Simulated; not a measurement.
# CH5Cl2Ge with multiplicity 2: two geometries relaxed, part 2 of 2

Aim: relax the geometries before and after the reaction (atom abstraction by a radical), and see whether they are two minima and how far apart in energy. Meant to form: H2–C6; to break: Ge1–H2. The start is a guess near the saddle point, from which both ends are pulled out.

UKS PBE-D4/def2-SVP. Earlier steps stand in the parts before.

### 4 A restrained relaxation towards end B

Springs on the bonds that form and break draw the guess towards this end; the thresholds are loose.

File input.yaml:

```yaml
crystal:
  periodic: [false, false, false]
  atoms:
    - { symbol: Ge, position_ang: [0.0, 0.0, 0.0] }
    - { symbol: H, position_ang: [0.0, 0.0, 1.8] }
    - { symbol: Cl, position_ang: [2.0935, 0.0, -0.7393] }
    - { symbol: H, position_ang: [-0.73, 1.2648, -0.5162] }
    - { symbol: Cl, position_ang: [-1.0456, -1.8115, -0.7393] }
    - { symbol: C, position_ang: [0.0, 0.0, 3.21] }
    - { symbol: H, position_ang: [-0.5653, -0.8805, 3.5805] }
    - { symbol: H, position_ang: [1.0452, -0.0494, 3.5805] }
    - { symbol: H, position_ang: [-0.4798, 0.9298, 3.5805] }
magnetization:
  spin_polarized: true
  initial_magnetization: 1
basis:
  gaussian: { orbitals: def2-SVP }
hamiltonian:
  xc: pbe
  dispersion: d4
relax:
  f_tol: 0.15
  max_steps: 25
  restrain:
    - { distance: [1, 5], at: 1.11, k: 30.0 }
    - { distance: [0, 1], at: 2.75, k: 30.0 }
```

Launch:

```bash
$ dft run input.yaml --threads 4 --pin off --max-ram 5120MiB --backend cpu --events-out ev --progress --plain --runs-dir out
```

What it wrote:

```text
Warning: RAYON_NUM_THREADS=4 ignored (pool sized by the plan → 4); use --threads N
The last accepted step is kept in <dir> (removed where the run ends without a failure and the disk answers)
Engine: dft, aarch64-unknown-linux-gnu
Functional definition: PBE
  parameter kappa = 0.804
  parameter beta = 0.06672455060314922
  exchange = pbe_x(kappa = kappa, mu = beta*pi^2/3)
  correlation = pbe_c(beta = beta)
1189 factors; their error is unknown
mean field evaluation 1: about -82638.9815 eV, gradient 3.8e1 eV
mean field evaluation 2: about -82617.8581 eV, gradient 6.3e1 eV
mean field evaluation 4: about -82646.0821 eV, gradient 4.7e0 eV
mean field evaluation 8: about -82646.2188 eV, gradient 1.6e-1 eV
mean field evaluation 16: about -82646.1486 eV, gradient 5.1e-4 eV
mean field -82646.14862608 eV, -3037.1899424370 hartree, gradient 7.9e-6 eV, S^2 0.752960; 0 other end points of the search recorded, 0 dependent functions left out
the calculation of the forces begins
reference -82646.14866248 eV, -3037.1899437747 hartree; 39, 38 occupied and 68, 69 virtual orbitals, 1189 factors
relax step   1: F+E_penalty+E_count = -82646.33818327 eV  Δ(F+E_penalty+E_count) = +0.000e0 eV  max|allowed force component| = 2.614e0 eV/Å  E_restraint = 14.88750000 eV  max|allowed force component, restraints' pulls added| = 4.011e1 eV/Å  Δτ_max = 0.0000 Å  (32 SCF iters, accepted)
  distance H 1 - C 5 = 1.4100 Å
  distance Ge 0 - H 1 = 1.8000 Å
these checks for a lower state are left out or cut short: starts, cluster_reference, orbital_swaps, neighbouring_geometries, increment
1189 factors; their error is unknown
mean field -82646.60452162 eV, -3037.2066962888 hartree, gradient 1.4e-5 eV, S^2 0.751570; 0 other end points of the search recorded, 0 dependent functions left out
the calculation of the forces begins
reference -82646.60455778 eV, -3037.2066976177 hartree; 39, 38 occupied and 68, 69 virtual orbitals, 1189 factors
relax step   2: F+E_penalty+E_count = -82646.78994614 eV  Δ(F+E_penalty+E_count) = -4.518e-1 eV  max|allowed force component| = 1.985e0 eV/Å  E_restraint = 5.49193503 eV  max|allowed force component, restraints' pulls added| = 2.284e1 eV/Å  Δτ_max = 0.1949 Å  (35 SCF iters, accepted)
  distance H 1 - C 5 = 1.2081 Å
  distance Ge 0 - H 1 = 2.1529 Å
these checks for a lower state are left out or cut short: starts, cluster_reference, orbital_swaps, neighbouring_geometries, increment
1189 factors; their error is unknown
mean field evaluation 32: about -82646.4563 eV, gradient 7.3e-2 eV
mean field -82646.45633844 eV, -3037.2012506576 hartree, gradient 6.4e-6 eV, S^2 0.751360; 0 other end points of the search recorded, 0 dependent functions left out
the calculation of the forces begins
reference -82646.45637488 eV, -3037.2012519965 hartree; 39, 38 occupied and 68, 69 virtual orbitals, 1189 factors
relax step   3: F+E_penalty+E_count = -82646.63571188 eV  Δ(F+E_penalty+E_count) = +1.542e-1 eV  max|allowed force component| = 2.769e0 eV/Å  E_restraint = 0.90263653 eV  max|allowed force component, restraints' pulls added| = 5.069e0 eV/Å  Δτ_max = 0.1963 Å  (36 SCF iters, accepted)
  distance H 1 - C 5 = 1.0383 Å
  distance Ge 0 - H 1 = 2.5154 Å
these checks for a lower state are left out or cut short: starts, cluster_reference, orbital_swaps, neighbouring_geometries, increment
1189 factors; their error is unknown
mean field -82646.74108090 eV, -3037.2117147500 hartree, gradient 1.1e-5 eV, S^2 0.751570; 0 other end points of the search recorded, 0 dependent functions left out
the calculation of the forces begins
reference -82646.74111860 eV, -3037.2117161354 hartree; 39, 38 occupied and 68, 69 virtual orbitals, 1189 factors
relax step   4: F+E_penalty+E_count = -82646.91069723 eV  Δ(F+E_penalty+E_count) = -2.750e-1 eV  max|allowed force component| = 1.513e0 eV/Å  E_restraint = 0.04819764 eV  max|allowed force component, restraints' pulls added| = 7.281e-1 eV/Å  Δτ_max = 0.1987 Å  (30 SCF iters, accepted)
  distance H 1 - C 5 = 1.0967 Å
  distance Ge 0 - H 1 = 2.6949 Å
these checks for a lower state are left out or cut short: starts, cluster_reference, orbital_swaps, neighbouring_geometries, increment
1189 factors; their error is unknown
mean field -82646.94745613 eV, -3037.2192988998 hartree, gradient 1.0e-5 eV, S^2 0.751788; 0 other end points of the search recorded, 0 dependent functions left out
the calculation of the forces begins
reference -82646.94749446 eV, -3037.2193003084 hartree; 39, 38 occupied and 68, 69 virtual orbitals, 1189 factors
relax step   5: F+E_penalty+E_count = -82647.11460626 eV  Δ(F+E_penalty+E_count) = -2.039e-1 eV  max|allowed force component| = 3.863e-1 eV/Å  E_restraint = 0.00742957 eV  max|allowed force component, restraints' pulls added| = 2.326e-1 eV/Å  Δτ_max = 0.1972 Å  (32 SCF iters, accepted)
  distance H 1 - C 5 = 1.1017 Å
  distance Ge 0 - H 1 = 2.7294 Å
these checks for a lower state are left out or cut short: starts, cluster_reference, orbital_swaps, neighbouring_geometries, increment
1189 factors; their error is unknown
mean field -82646.99329577 eV, -3037.2209834753 hartree, gradient 1.4e-5 eV, S^2 0.751834; 0 other end points of the search recorded, 0 dependent functions left out
the calculation of the forces begins
reference -82646.99333419 eV, -3037.2209848874 hartree; 39, 38 occupied and 68, 69 virtual orbitals, 1189 factors
relax step   6: F+E_penalty+E_count = -82647.16002373 eV  Δ(F+E_penalty+E_count) = -4.542e-2 eV  max|allowed force component| = 1.389e-1 eV/Å  E_restraint = 0.00002084 eV  max|allowed force component, restraints' pulls added| = 1.469e-1 eV/Å  Δτ_max = 0.1200 Å  (31 SCF iters, accepted)
  distance H 1 - C 5 = 1.1111 Å
  distance Ge 0 - H 1 = 2.7497 Å
1189 factors; their error is unknown
mean field evaluation 64: about -82647.0513 eV, gradient 1.4e0 eV
mean field -82646.99329577 eV, -3037.2209834753 hartree, gradient 1.4e-5 eV, S^2 0.751834; 1 other end points of the search recorded, 0 dependent functions left out
the calculation of the forces begins
reference -82646.99333419 eV, -3037.2209848874 hartree; 39, 38 occupied and 68, 69 virtual orbitals, 1189 factors
Total energy: -82647.16006216 eV, -3037.2271120271 hartree
Atom 0 at     0.001244    -0.000934    -0.365420 Å, force    -0.032889     0.057142    -0.138930 eV/Å
Atom 1 at    -0.009537     0.015869     2.384241 Å, force     0.001210    -0.001870     0.027183 eV/Å
Atom 2 at     2.058711    -0.009059    -1.124939 Å, force    -0.032741    -0.009414     0.019843 eV/Å
Atom 3 at    -0.713965     1.237956    -1.058516 Å, force     0.040985    -0.071069     0.060342 eV/Å
Atom 4 at    -1.020563    -1.786762    -1.124896 Å, force     0.024468     0.023602     0.019763 eV/Å
Atom 5 at    -0.001738     0.002825     3.495285 Å, force    -0.003856     0.006464    -0.100239 eV/Å
Atom 6 at    -0.564161    -0.883130     3.842512 Å, force     0.003295     0.004659     0.037919 eV/Å
Atom 7 at     1.046817    -0.051629     3.840742 Å, force    -0.005362    -0.000013     0.037929 eV/Å
Atom 8 at    -0.478809     0.928064     3.867690 Å, force     0.004889    -0.009501     0.036189 eV/Å
Dipole moment:    -0.143986     0.249368     0.234891 e Å
```

It took 12 s on 4 threads of Arm Neoverse V1, shared host; peak memory 0.19 GiB.

Relaxation path:

| step | energy from step 1 (eV) | largest force component (eV/Å) |
| --- | --- | --- |
| 1 | 0.0000 | 2.6144 |
| 2 | -0.4518 | 1.9852 |
| 3 | -0.2975 | 2.7692 |
| 4 | -0.5725 | 1.5134 |
| 5 | -0.7764 | 0.3863 |
| 6 | -0.8218 | 0.1389 |

Step 1 is the start. Energies and forces in the table leave out the springs, which the log lists apart; the run stops on the force with the springs' pull added.

After: Bond lengths: Ge1–Cl3 2.193 Å, Ge1–H4 1.590 Å, Ge1–Cl5 2.193 Å, H2–C6 1.111 Å, C6–H7 1.105 Å, C6–H8 1.105 Å, C6–H9 1.106 Å. Angles: Cl3–Ge1–H4 105.9°, Cl3–Ge1–Cl5 108.3°, H4–Ge1–Cl5 105.9°, H2–C6–H7 108.7°, H2–C6–H8 108.6°, H2–C6–H9 108.9°, H7–C6–H8 110.2°, H7–C6–H9 110.2°, H8–C6–H9 110.2°.

Pairs that crossed the distance rule for bonds on the way: came closer H2–C6; moved apart Ge1–H2.

### 5 End point B

It starts where the restrained run ended.

File input.yaml:

```yaml
crystal:
  periodic: [false, false, false]
  atoms:
    - { symbol: Ge, position_ang: [0.001244, -0.000934, -0.36542] }
    - { symbol: H, position_ang: [-0.009537, 0.015869, 2.384241] }
    - { symbol: Cl, position_ang: [2.058711, -0.009059, -1.124939] }
    - { symbol: H, position_ang: [-0.713965, 1.237956, -1.058516] }
    - { symbol: Cl, position_ang: [-1.020563, -1.786762, -1.124896] }
    - { symbol: C, position_ang: [-0.001738, 0.002825, 3.495285] }
    - { symbol: H, position_ang: [-0.564161, -0.88313, 3.842512] }
    - { symbol: H, position_ang: [1.046817, -0.051629, 3.840742] }
    - { symbol: H, position_ang: [-0.478809, 0.928064, 3.86769] }
magnetization:
  spin_polarized: true
  initial_magnetization: 1
basis:
  gaussian: { orbitals: def2-SVP }
hamiltonian:
  xc: pbe
  dispersion: d4
relax:
  f_tol: 0.03
  max_steps: 50
```

Launch:

```bash
$ dft run input.yaml --threads 4 --pin off --max-ram 5120MiB --backend cpu --events-out ev --progress --plain --runs-dir out
```

What it wrote, cut to the lines that bear on the results:

```text
Warning: RAYON_NUM_THREADS=4 ignored (pool sized by the plan → 4); use --threads N
[...]
Functional definition: PBE
[...]
1189 factors; their error is unknown
[...]
mean field -82646.99324697 eV, -3037.2209816822 hartree, gradient 1.6e-5 eV, S^2 0.751834; 0 other end points of the search recorded, 0 dependent functions left out
[...]
reference -82646.99328506 eV, -3037.2209830818 hartree; 39, 38 occupied and 68, 69 virtual orbitals, 1189 factors
relax step   1: F+E_penalty+E_count = -82647.15997494 eV  Δ(F+E_penalty+E_count) = +0.000e0 eV  max|allowed force component| = 1.385e-1 eV/Å  Δτ_max = 0.0000 Å  (31 SCF iters, accepted)
[...]
relax step   3: F+E_penalty+E_count = -82647.16484254 eV  Δ(F+E_penalty+E_count) = -4.435e-4 eV  max|allowed force component| = 4.086e-2 eV/Å  Δτ_max = 0.0150 Å  (26 SCF iters, accepted)
[...]
Total energy: -82647.16491085 eV, -3037.2272902133 hartree
Atom 0 at     0.000964    -0.000576    -0.481663 Å, force     0.000881    -0.001524     0.001169 eV/Å
Atom 1 at     0.000349    -0.000125     2.467627 Å, force     0.000093    -0.000161    -0.002720 eV/Å
Atom 2 at     2.056396    -0.013695    -1.235073 Å, force     0.000081     0.000286    -0.000652 eV/Å
Atom 3 at    -0.713549     1.237064    -1.158121 Å, force    -0.000488     0.000841     0.000157 eV/Å
Atom 4 at    -1.015492    -1.787141    -1.235057 Å, force    -0.000289     0.000069    -0.000649 eV/Å
Atom 5 at    -0.002380     0.004039     3.576292 Å, force     0.000243    -0.000361     0.002860 eV/Å
Atom 6 at    -0.566663    -0.873970     3.941544 Å, force     0.000025     0.000729     0.000074 eV/Å
Atom 7 at     1.039964    -0.044747     3.942155 Å, force    -0.000670     0.000386     0.000111 eV/Å
Atom 8 at    -0.481589     0.932352     3.938997 Å, force     0.000124    -0.000267    -0.000349 eV/Å
Dipole moment:    -0.143989     0.249387     0.208712 e Å
```

Run time: 8.2 s. Hardware: 4 threads of Arm Neoverse V1, shared host; peak memory 0.19 GiB.

The steps of the relaxation:

| step | energy from step 1 (eV) | largest force component (eV/Å) |
| --- | --- | --- |
| 1 | 0.0000 | 0.1385 |
| 2 | -0.0044 | 0.1193 |
| 3 | -0.0049 | 0.0409 |
| 4 | -0.0049 | 0.0029 |

Step 1 is the start.

After: Bond lengths: Ge1–Cl3 2.189 Å, Ge1–H4 1.581 Å, Ge1–Cl5 2.189 Å, H2–C6 1.109 Å, C6–H7 1.106 Å, C6–H8 1.106 Å, C6–H9 1.106 Å. Angles: Cl3–Ge1–H4 106.4°, Cl3–Ge1–Cl5 108.2°, H4–Ge1–Cl5 106.4°, H2–C6–H7 109.2°, H2–C6–H8 109.2°, H2–C6–H9 109.4°, H7–C6–H8 109.7°, H7–C6–H9 109.7°, H8–C6–H9 109.7°.

### 6 Outcome

The summary covers parts 1 to 2.

```
                           quantity                     value
                              end A  17 moves, 1.277 eV lower
                              end B   3 moves, 0.005 eV lower
largest difference between the ends                    0.19 Å
            end B relative to end A                 +0.000 eV
```

**Reading.** Both starts fell into the same minimum (no atom differs by more than 0.19 Å), so from this start no second minimum was found and no band was run; another arrangement could still be one.
